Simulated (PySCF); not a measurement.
# C₃H₆F₂Ge: core binding energies at several levels of theory, part 2 of 3

PySCF 2.14.0. Atoms count from 0. The steps go on from the part before.

## 6. X-ray photoelectron lines: PBE, X2C

What the job is given:

```
{"job": {"kind": "xps", "xc": "PBE"}, "charge": 0, "multiplicity": 1}
C     -0.945096     1.455200     0.176892
C     -0.380387     0.250424     0.048468
C     -1.126624    -0.949128    -0.446658
F     -0.725295    -2.072950     0.239344
Ge     1.502988    -0.003942     0.445467
F      2.202717    -0.669015    -1.014066
H     -2.010025     1.618840    -0.030815
H     -0.372369     2.335834     0.484048
H     -0.904984    -1.110301    -1.516258
H     -2.216774    -0.827598    -0.325162
H      1.797193    -1.015956     1.558504
H      2.173415     1.359528     0.683250
```

Level: delta-SCF UKS PBE, pcX-2 on the ionised atom, pcseg-1 elsewhere, spin-free X2C.

The program printed:

```text
ground state, core basis on atom 0 (C), 158 functions
  cycle   1  E = -2411.01166143  |g| = 7.18e-01
  cycle   2  E = -2410.64947703  |g| = 1.60e+00
  cycle   3  E = -2411.10181100  |g| = 2.30e-01
  cycle   4  E = -2411.11246873  |g| = 7.14e-02
  cycle   5  E = -2411.11349676  |g| = 1.62e-02
  cycle   6  E = -2411.11354402  |g| = 7.48e-03
  cycle   7  E = -2411.11356002  |g| = 2.62e-03
  cycle   8  E = -2411.11356014  |g| = 7.88e-04
  cycle   9  E = -2411.11355909  |g| = 2.87e-04
  E(ground) = -2411.11709076 Eh
hole in C 1s of atom 0
  cycle   1  E = -2399.87883665  |g| = 1.52e+00
  cycle   2  E = -2397.38911574  |g| = 2.51e+00
  cycle   3  E = -2400.03842076  |g| = 9.59e-01
  cycle   4  E = -2400.33843770  |g| = 5.26e-01
  cycle   5  E = -2400.43437661  |g| = 1.97e-01
  cycle   6  E = -2400.45206566  |g| = 5.92e-02
  cycle   7  E = -2400.45381251  |g| = 2.27e-02
  cycle   8  E = -2400.45399213  |g| = 6.72e-03
  cycle   9  E = -2400.45401110  |g| = 2.29e-03
  cycle  10  E = -2400.45401294  |g| = 9.87e-04
  cycle  11  E = -2400.45401073  |g| = 4.14e-04
  E(ion) = -2400.45756586 Eh   <S^2> = 0.7700   hole on atom = 1.000   binding energy = 290.060 eV
ground state, core basis on atom 1 (C), 158 functions
  cycle   1  E = -2411.11565915  |g| = 7.47e-02
  cycle   2  E = -2411.11472401  |g| = 6.45e-02
  cycle   3  E = -2411.11451202  |g| = 7.00e-02
  cycle   4  E = -2411.11580306  |g| = 6.70e-03
  cycle   5  E = -2411.11582259  |g| = 7.87e-04
  cycle   6  E = -2411.11582208  |g| = 4.08e-04
  E(ground) = -2411.11948811 Eh
hole in C 1s of atom 1
  cycle   1  E = -2399.87636705  |g| = 1.54e+00
  cycle   2  E = -2396.40537402  |g| = 2.86e+00
  cycle   3  E = -2399.97939178  |g| = 1.02e+00
  cycle   4  E = -2400.34519325  |g| = 5.19e-01
  cycle   5  E = -2400.43389968  |g| = 2.19e-01
  cycle   6  E = -2400.45295833  |g| = 8.31e-02
  cycle   7  E = -2400.45680821  |g| = 2.15e-02
  cycle   8  E = -2400.45699621  |g| = 5.78e-03
  cycle   9  E = -2400.45700768  |g| = 3.53e-03
  cycle  10  E = -2400.45701511  |g| = 1.17e-03
  cycle  11  E = -2400.45701621  |g| = 5.65e-04
  cycle  12  E = -2400.45701749  |g| = 2.12e-04
  E(ion) = -2400.46065996 Eh   <S^2> = 0.7765   hole on atom = 1.000   binding energy = 290.041 eV
ground state, core basis on atom 2 (C), 158 functions
  cycle   1  E = -2411.11605320  |g| = 7.77e-02
  cycle   2  E = -2411.11558054  |g| = 5.68e-02
  cycle   3  E = -2411.11571281  |g| = 4.94e-02
  cycle   4  E = -2411.11617524  |g| = 1.75e-02
  cycle   5  E = -2411.11625476  |g| = 2.17e-03
  cycle   6  E = -2411.11625590  |g| = 4.90e-04
  E(ground) = -2411.11972846 Eh
hole in C 1s of atom 2
  cycle   1  E = -2399.82187411  |g| = 1.52e+00
  cycle   2  E = -2396.15875341  |g| = 2.87e+00
  cycle   3  E = -2399.95314813  |g| = 9.99e-01
  cycle   4  E = -2400.25259559  |g| = 5.53e-01
  cycle   5  E = -2400.35956926  |g| = 1.45e-01
  cycle   6  E = -2400.36184382  |g| = 1.24e-01
  cycle   7  E = -2400.36991959  |g| = 1.92e-02
  cycle   8  E = -2400.37007711  |g| = 4.30e-03
  cycle   9  E = -2400.37008545  |g| = 1.72e-03
  cycle  10  E = -2400.37008576  |g| = 7.50e-04
  cycle  11  E = -2400.37008594  |g| = 3.04e-04
  E(ion) = -2400.37354855 Eh   <S^2> = 0.7619   hole on atom = 1.000   binding energy = 292.418 eV
ground state, core basis on atom 3 (F), 158 functions
  cycle   1  E = -2411.16302609  |g| = 1.39e-01
  cycle   2  E = -2411.16230088  |g| = 8.14e-02
  cycle   3  E = -2411.16203338  |g| = 9.19e-02
  cycle   4  E = -2411.16326913  |g| = 5.51e-03
  cycle   5  E = -2411.16327263  |g| = 1.93e-03
  cycle   6  E = -2411.16327027  |g| = 4.05e-04
  E(ground) = -2411.16695320 Eh
hole in F 1s of atom 3
  cycle   1  E = -2384.84789984  |g| = 2.61e+00
  cycle   2  E = -2383.69111871  |g| = 2.68e+00
  cycle   3  E = -2385.27229959  |g| = 9.48e-01
  cycle   4  E = -2385.58085452  |g| = 5.52e-01
  cycle   5  E = -2385.70776988  |g| = 2.89e-01
  cycle   6  E = -2385.74947542  |g| = 9.45e-02
  cycle   7  E = -2385.75373625  |g| = 1.56e-02
  cycle   8  E = -2385.75385291  |g| = 6.77e-03
  cycle   9  E = -2385.75387172  |g| = 3.05e-03
  cycle  10  E = -2385.75387240  |g| = 5.12e-04
  cycle  11  E = -2385.75387326  |g| = 8.52e-05
  E(ion) = -2385.75756744 Eh   <S^2> = 0.7545   hole on atom = 1.000   binding energy = 691.425 eV
ground state, core basis on atom 5 (F), 158 functions
  cycle   1  E = -2411.16148144  |g| = 1.42e-01
  cycle   2  E = -2411.16020083  |g| = 1.04e-01
  cycle   3  E = -2411.16030491  |g| = 1.01e-01
  cycle   4  E = -2411.16185097  |g| = 1.35e-02
  cycle   5  E = -2411.16188078  |g| = 2.92e-03
  cycle   6  E = -2411.16188551  |g| = 1.16e-03
  cycle   7  E = -2411.16188528  |g| = 2.97e-04
  E(ground) = -2411.16679967 Eh
hole in F 1s of atom 5
  cycle   1  E = -2384.88326710  |g| = 2.62e+00
  cycle   2  E = -2384.37546683  |g| = 2.44e+00
  cycle   3  E = -2385.63110304  |g| = 5.75e-01
  cycle   4  E = -2385.60734119  |g| = 5.46e-01
  cycle   5  E = -2385.80157135  |g| = 1.15e-01
  cycle   6  E = -2385.80529338  |g| = 8.36e-02
  cycle   7  E = -2385.80884620  |g| = 1.82e-02
  cycle   8  E = -2385.80899907  |g| = 5.90e-03
  cycle   9  E = -2385.80900690  |g| = 1.44e-03
  cycle  10  E = -2385.80900995  |g| = 3.75e-04
  E(ion) = -2385.81452925 Eh   <S^2> = 0.7543   hole on atom = 1.000   binding energy = 689.870 eV
```

Wall time 26 s (1 thread of Arm Neoverse V2, shared host); peak memory 0.56 GiB.

The holes in one table. −ε is the ground-state orbital energy:

```csv
hole,stands for,environment,ΔSCF (eV),−ε (eV),⟨S²⟩
C1s on C0,C0,terminal =CH2 carbon,290.06,269.8,0.770
C1s on C1,C1,fully substituted alkene carbon,290.04,270.0,0.777
C1s on C2,C2,allylic sp3 CH2 bonded to F,292.42,271.5,0.762
F1s on F3,F3,fluorine on an sp3 carbon,691.42,660.4,0.755
F1s on F5,F5,fluorine bonded to Ge,689.87,659.4,0.754
```

## 7. X-ray photoelectron lines: HF, X2C

Settings changed since step 6:

```diff
@@ -1,2 +1,2 @@
-{"job": {"kind": "xps", "xc": "PBE"}, "charge": 0, "multiplicity": 1}
+{"job": {"kind": "xps", "xc": "HF"}, "charge": 0, "multiplicity": 1}
 C     -0.945096     1.455200     0.176892
```

Method: delta-SCF UKS HF, pcX-2 on the ionised atom, pcseg-1 elsewhere, spin-free X2C.

The program printed:

```text
ground state, core basis on atom 0 (C), 158 functions
  cycle   1  E = -2408.30696217  |g| = 7.10e-01
  cycle   2  E = -2408.40117939  |g| = 4.39e-01
  cycle   3  E = -2408.43402793  |g| = 6.68e-02
  cycle   4  E = -2408.43554327  |g| = 1.66e-02
  cycle   5  E = -2408.43563055  |g| = 3.86e-03
  cycle   6  E = -2408.43563617  |g| = 1.45e-03
  cycle   7  E = -2408.43563704  |g| = 4.88e-04
  E(ground) = -2408.43563704 Eh
hole in C 1s of atom 0
  cycle   1  E = -2397.16442965  |g| = 1.49e+00
  cycle   2  E = -2397.48751120  |g| = 8.67e-01
  cycle   3  E = -2397.73518523  |g| = 1.25e-01
  cycle   4  E = -2397.74335324  |g| = 4.04e-02
  cycle   5  E = -2397.74473151  |g| = 2.23e-02
  cycle   6  E = -2397.74608474  |g| = 1.49e-02
  cycle   7  E = -2397.74689767  |g| = 1.15e-02
  cycle   8  E = -2397.74750268  |g| = 8.70e-03
  cycle   9  E = -2397.74811955  |g| = 3.86e-03
  cycle  10  E = -2397.74822778  |g| = 1.44e-03
  cycle  11  E = -2397.74823467  |g| = 6.19e-04
  cycle  12  E = -2397.74823542  |g| = 2.96e-04
  E(ion) = -2397.74823542 Eh   <S^2> = 0.9165   hole on atom = 1.000   binding energy = 290.819 eV
ground state, core basis on atom 1 (C), 158 functions
  cycle   1  E = -2408.44096881  |g| = 3.08e-02
  cycle   2  E = -2408.44109502  |g| = 7.02e-03
  cycle   3  E = -2408.44110443  |g| = 4.09e-03
  cycle   4  E = -2408.44110836  |g| = 3.45e-04
  E(ground) = -2408.44110836 Eh
hole in C 1s of atom 1
  cycle   1  E = -2397.17648022  |g| = 1.50e+00
  cycle   2  E = -2397.44514070  |g| = 9.55e-01
  cycle   3  E = -2397.75093870  |g| = 1.43e-01
  cycle   4  E = -2397.76064381  |g| = 4.04e-02
  cycle   5  E = -2397.76197068  |g| = 2.28e-02
  cycle   6  E = -2397.76327078  |g| = 1.75e-02
  cycle   7  E = -2397.76441207  |g| = 1.44e-02
  cycle   8  E = -2397.76575667  |g| = 1.16e-02
  cycle   9  E = -2397.76694105  |g| = 6.11e-03
  cycle  10  E = -2397.76723939  |g| = 2.21e-03
  cycle  11  E = -2397.76725256  |g| = 8.76e-04
  cycle  12  E = -2397.76725501  |g| = 3.32e-04
  E(ion) = -2397.76725501 Eh   <S^2> = 0.9993   hole on atom = 1.000   binding energy = 290.450 eV
ground state, core basis on atom 2 (C), 158 functions
  cycle   1  E = -2408.43899894  |g| = 3.25e-02
  cycle   2  E = -2408.43913871  |g| = 7.90e-03
  cycle   3  E = -2408.43915226  |g| = 3.38e-03
  cycle   4  E = -2408.43915508  |g| = 6.00e-04
  cycle   5  E = -2408.43915524  |g| = 2.79e-04
  E(ground) = -2408.43915524 Eh
hole in C 1s of atom 2
  cycle   1  E = -2397.10592824  |g| = 1.49e+00
  cycle   2  E = -2397.43387002  |g| = 8.11e-01
  cycle   3  E = -2397.64033961  |g| = 1.54e-01
  cycle   4  E = -2397.64908193  |g| = 4.66e-02
  cycle   5  E = -2397.65016695  |g| = 1.89e-02
  cycle   6  E = -2397.65078264  |g| = 1.21e-02
  cycle   7  E = -2397.65119339  |g| = 6.31e-03
  cycle   8  E = -2397.65131494  |g| = 3.33e-03
  cycle   9  E = -2397.65135261  |g| = 2.34e-03
  cycle  10  E = -2397.65137359  |g| = 1.93e-03
  cycle  11  E = -2397.65139416  |g| = 1.68e-03
  cycle  12  E = -2397.65141150  |g| = 1.59e-03
  cycle  13  E = -2397.65143758  |g| = 1.48e-03
  cycle  14  E = -2397.65153183  |g| = 9.66e-04
  cycle  15  E = -2397.65155980  |g| = 4.96e-04
  cycle  16  E = -2397.65156331  |g| = 2.24e-04
  E(ion) = -2397.65156331 Eh   <S^2> = 0.8327   hole on atom = 1.000   binding energy = 293.545 eV
ground state, core basis on atom 3 (F), 158 functions
  cycle   1  E = -2408.48908840  |g| = 3.86e-02
  cycle   2  E = -2408.48917573  |g| = 8.64e-03
  cycle   3  E = -2408.48918483  |g| = 4.72e-03
  cycle   4  E = -2408.48918802  |g| = 5.80e-04
  cycle   5  E = -2408.48918820  |g| = 1.82e-04
  E(ground) = -2408.48918820 Eh
hole in F 1s of atom 3
  cycle   1  E = -2382.17563990  |g| = 2.56e+00
  cycle   2  E = -2382.84412878  |g| = 1.17e+00
  cycle   3  E = -2383.06867170  |g| = 8.38e-02
  cycle   4  E = -2383.07063209  |g| = 1.88e-02
  cycle   5  E = -2383.07087663  |g| = 8.44e-03
  cycle   6  E = -2383.07093609  |g| = 2.70e-03
  cycle   7  E = -2383.07094280  |g| = 9.14e-04
  cycle   8  E = -2383.07094389  |g| = 5.23e-04
  cycle   9  E = -2383.07094453  |g| = 3.74e-04
  E(ion) = -2383.07094453 Eh   <S^2> = 0.7616   hole on atom = 1.000   binding energy = 691.666 eV
ground state, core basis on atom 5 (F), 158 functions
  cycle   1  E = -2408.48830421  |g| = 6.12e-02
  cycle   2  E = -2408.48859927  |g| = 3.13e-02
  cycle   3  E = -2408.48874254  |g| = 4.53e-03
  cycle   4  E = -2408.48874594  |g| = 5.35e-04
  cycle   5  E = -2408.48874602  |g| = 2.16e-04
  E(ground) = -2408.48874602 Eh
hole in F 1s of atom 5
  cycle   1  E = -2382.22087122  |g| = 2.56e+00
  cycle   2  E = -2382.89988706  |g| = 1.18e+00
  cycle   3  E = -2383.12618486  |g| = 7.58e-02
  cycle   4  E = -2383.12776154  |g| = 1.75e-02
  cycle   5  E = -2383.12798731  |g| = 7.00e-03
  cycle   6  E = -2383.12802834  |g| = 2.27e-03
  cycle   7  E = -2383.12803246  |g| = 5.87e-04
  cycle   8  E = -2383.12803295  |g| = 2.97e-04
  E(ion) = -2383.12803295 Eh   <S^2> = 0.7612   hole on atom = 1.000   binding energy = 690.100 eV
```

Wall time 40 s (1 thread of Arm Neoverse V2, shared host); peak memory 0.59 GiB.

Binding energies by hole, beside the orbital energy of the ground state; the difference holds orbital relaxation and, for a density functional, its self-interaction error:

```csv
hole,stands for,environment,ΔSCF (eV),−ε (eV),⟨S²⟩
C1s on C0,C0,terminal =CH2 carbon,290.82 (doubtful),306.7,0.916
C1s on C1,C1,fully substituted alkene carbon,290.45 (doubtful),306.5,0.999
C1s on C2,C2,allylic sp3 CH2 bonded to F,293.55,308.4,0.833
F1s on F3,F3,fluorine on an sp3 carbon,691.67,716.0,0.762
F1s on F5,F5,fluorine bonded to Ge,690.10,714.8,0.761
```

Doubtful: the ion did not converge, its hole moved, or its ⟨S²⟩ is well above 0.75. Rows just under that mark are hardly safer.

## 8. Core holes by ΔSCF: SCAN, X2C

Settings changed since step 7:

```diff
@@ -1,2 +1,2 @@
-{"job": {"kind": "xps", "xc": "HF"}, "charge": 0, "multiplicity": 1}
+{"job": {"kind": "xps", "basis": "pcX-1"}, "charge": 0, "multiplicity": 1}
 C     -0.945096     1.455200     0.176892
```

Level: delta-SCF UKS SCAN, pcX-1 on the ionised atom, pcseg-1 elsewhere, spin-free X2C.

The program printed:

```text
ground state, core basis on atom 0 (C), 137 functions
  cycle   1  E = -2411.52041074  |g| = 7.03e-01
  cycle   2  E = -2411.27828306  |g| = 1.39e+00
  cycle   3  E = -2411.60535262  |g| = 1.85e-01
  cycle   4  E = -2411.61215877  |g| = 5.40e-02
  cycle   5  E = -2411.61272132  |g| = 1.42e-02
  cycle   6  E = -2411.61275201  |g| = 6.30e-03
  cycle   7  E = -2411.61275843  |g| = 1.71e-03
  cycle   8  E = -2411.61275712  |g| = 9.79e-04
  cycle   9  E = -2411.61275873  |g| = 2.70e-04
  E(ground) = -2411.74207834 Eh
hole in C 1s of atom 0
  cycle   1  E = -2400.34088988  |g| = 1.50e+00
  cycle   2  E = -2398.78221797  |g| = 2.14e+00
  cycle   3  E = -2400.67984256  |g| = 7.26e-01
  cycle   4  E = -2400.83204389  |g| = 4.72e-01
  cycle   5  E = -2400.91198282  |g| = 1.38e-01
  cycle   6  E = -2400.92062726  |g| = 2.48e-02
  cycle   7  E = -2400.92093475  |g| = 8.41e-03
  cycle   8  E = -2400.92097687  |g| = 4.96e-03
  cycle   9  E = -2400.92099190  |g| = 2.93e-03
  cycle  10  E = -2400.92099854  |g| = 1.31e-03
  cycle  11  E = -2400.92100242  |g| = 6.25e-04
  cycle  12  E = -2400.92100380  |g| = 3.51e-04
  E(ion) = -2401.05022527 Eh   <S^2> = 0.7861   hole on atom = 1.000   binding energy = 290.940 eV
ground state, core basis on atom 1 (C), 137 functions
  cycle   1  E = -2411.61194934  |g| = 6.08e-02
  cycle   2  E = -2411.60832685  |g| = 1.30e-01
  cycle   3  E = -2411.61281914  |g| = 8.61e-03
  cycle   4  E = -2411.61283566  |g| = 3.84e-03
  cycle   5  E = -2411.61284037  |g| = 1.49e-03
  cycle   6  E = -2411.61284062  |g| = 4.20e-04
  E(ground) = -2411.74275489 Eh
hole in C 1s of atom 1
  cycle   1  E = -2400.33780783  |g| = 1.52e+00
  cycle   2  E = -2399.11629802  |g| = 2.13e+00
  cycle   3  E = -2400.79706142  |g| = 5.55e-01
  cycle   4  E = -2400.86765341  |g| = 3.98e-01
  cycle   5  E = -2400.91828414  |g| = 1.13e-01
  cycle   6  E = -2400.92267796  |g| = 4.44e-02
  cycle   7  E = -2400.92361917  |g| = 8.33e-03
  cycle   8  E = -2400.92375744  |g| = 5.52e-03
  cycle   9  E = -2400.92383534  |g| = 3.78e-03
  cycle  10  E = -2400.92388509  |g| = 2.70e-03
  cycle  11  E = -2400.92390056  |g| = 1.70e-03
  cycle  12  E = -2400.92390774  |g| = 1.03e-03
  cycle  13  E = -2400.92391103  |g| = 2.87e-04
  E(ion) = -2401.05321278 Eh   <S^2> = 0.8168   hole on atom = 1.000   binding energy = 290.877 eV
ground state, core basis on atom 2 (C), 137 functions
  cycle   1  E = -2411.61123114  |g| = 4.58e-02
  cycle   2  E = -2411.61031604  |g| = 7.40e-02
  cycle   3  E = -2411.61163272  |g| = 1.49e-02
  cycle   4  E = -2411.61168960  |g| = 5.20e-03
  cycle   5  E = -2411.61169432  |g| = 1.52e-03
  cycle   6  E = -2411.61169874  |g| = 2.82e-04
  E(ground) = -2411.74028869 Eh
hole in C 1s of atom 2
  cycle   1  E = -2400.27911536  |g| = 1.50e+00
  cycle   2  E = -2397.13290013  |g| = 2.59e+00
  cycle   3  E = -2400.45965161  |g| = 9.45e-01
  cycle   4  E = -2400.74649388  |g| = 4.58e-01
  cycle   5  E = -2400.82233845  |g| = 1.25e-01
  cycle   6  E = -2400.82696100  |g| = 6.27e-02
  cycle   7  E = -2400.82898208  |g| = 2.12e-02
  cycle   8  E = -2400.82920698  |g| = 5.51e-03
  cycle   9  E = -2400.82922413  |g| = 2.42e-03
  cycle  10  E = -2400.82923053  |g| = 1.82e-03
  cycle  11  E = -2400.82923406  |g| = 9.35e-04
  cycle  12  E = -2400.82923570  |g| = 5.44e-04
  cycle  13  E = -2400.82923597  |g| = 3.43e-04
  E(ion) = -2400.95825020 Eh   <S^2> = 0.7722   hole on atom = 1.000   binding energy = 293.394 eV
ground state, core basis on atom 3 (F), 137 functions
  cycle   1  E = -2411.60877006  |g| = 4.64e-02
  cycle   2  E = -2411.60852798  |g| = 4.75e-02
  cycle   3  E = -2411.60903980  |g| = 1.61e-02
  cycle   4  E = -2411.60907745  |g| = 9.31e-03
  cycle   5  E = -2411.60909864  |g| = 1.72e-03
  cycle   6  E = -2411.60909980  |g| = 3.24e-04
  E(ground) = -2411.74039319 Eh
hole in F 1s of atom 3
  cycle   1  E = -2385.27454495  |g| = 2.57e+00
  cycle   2  E = -2384.73013557  |g| = 2.29e+00
  cycle   3  E = -2385.87858342  |g| = 7.11e-01
  cycle   4  E = -2386.03346613  |g| = 4.37e-01
  cycle   5  E = -2386.13252719  |g| = 1.65e-01
  cycle   6  E = -2386.14650538  |g| = 6.04e-02
  cycle   7  E = -2386.14830411  |g| = 7.37e-03
  cycle   8  E = -2386.14831352  |g| = 6.87e-03
  cycle   9  E = -2386.14833035  |g| = 2.28e-03
  cycle  10  E = -2386.14833389  |g| = 7.88e-04
  cycle  11  E = -2386.14833341  |g| = 3.21e-04
  E(ion) = -2386.28495216 Eh   <S^2> = 0.7567   hole on atom = 1.000   binding energy = 692.678 eV
ground state, core basis on atom 5 (F), 137 functions
  cycle   1  E = -2411.60925214  |g| = 5.19e-02
  cycle   2  E = -2411.60885546  |g| = 6.43e-02
  cycle   3  E = -2411.60940572  |g| = 1.60e-02
  cycle   4  E = -2411.60944818  |g| = 5.12e-03
  cycle   5  E = -2411.60945242  |g| = 8.63e-04
  cycle   6  E = -2411.60945258  |g| = 3.82e-04
  E(ground) = -2411.74207056 Eh
hole in F 1s of atom 5
  cycle   1  E = -2385.30771304  |g| = 2.58e+00
  cycle   2  E = -2385.12268544  |g| = 2.14e+00
  cycle   3  E = -2386.09456215  |g| = 4.51e-01
  cycle   4  E = -2386.09767985  |g| = 3.91e-01
  cycle   5  E = -2386.19805650  |g| = 7.84e-02
  cycle   6  E = -2386.20060127  |g| = 4.76e-02
  cycle   7  E = -2386.20177014  |g| = 8.36e-03
  cycle   8  E = -2386.20179748  |g| = 5.64e-03
  cycle   9  E = -2386.20180899  |g| = 1.59e-03
  cycle  10  E = -2386.20180711  |g| = 3.62e-04
  E(ion) = -2386.34219330 Eh   <S^2> = 0.7563   hole on atom = 1.000   binding energy = 691.166 eV
```

Wall time 30 s (1 thread of Arm Neoverse V2, shared host); peak memory 0.53 GiB.

Binding energies by hole, beside the orbital energy of the ground state; the difference holds orbital relaxation and, for a density functional, its self-interaction error:

```csv
hole,stands for,environment,ΔSCF (eV),−ε (eV),⟨S²⟩
C1s on C0,C0,terminal =CH2 carbon,290.94,274.3,0.786
C1s on C1,C1,fully substituted alkene carbon,290.88,274.4,0.817
C1s on C2,C2,allylic sp3 CH2 bonded to F,293.39,276.0,0.772
F1s on F3,F3,fluorine on an sp3 carbon,692.68,666.1,0.757
F1s on F5,F5,fluorine bonded to Ge,691.17,665.2,0.756
```

[end of part 2 of 3]
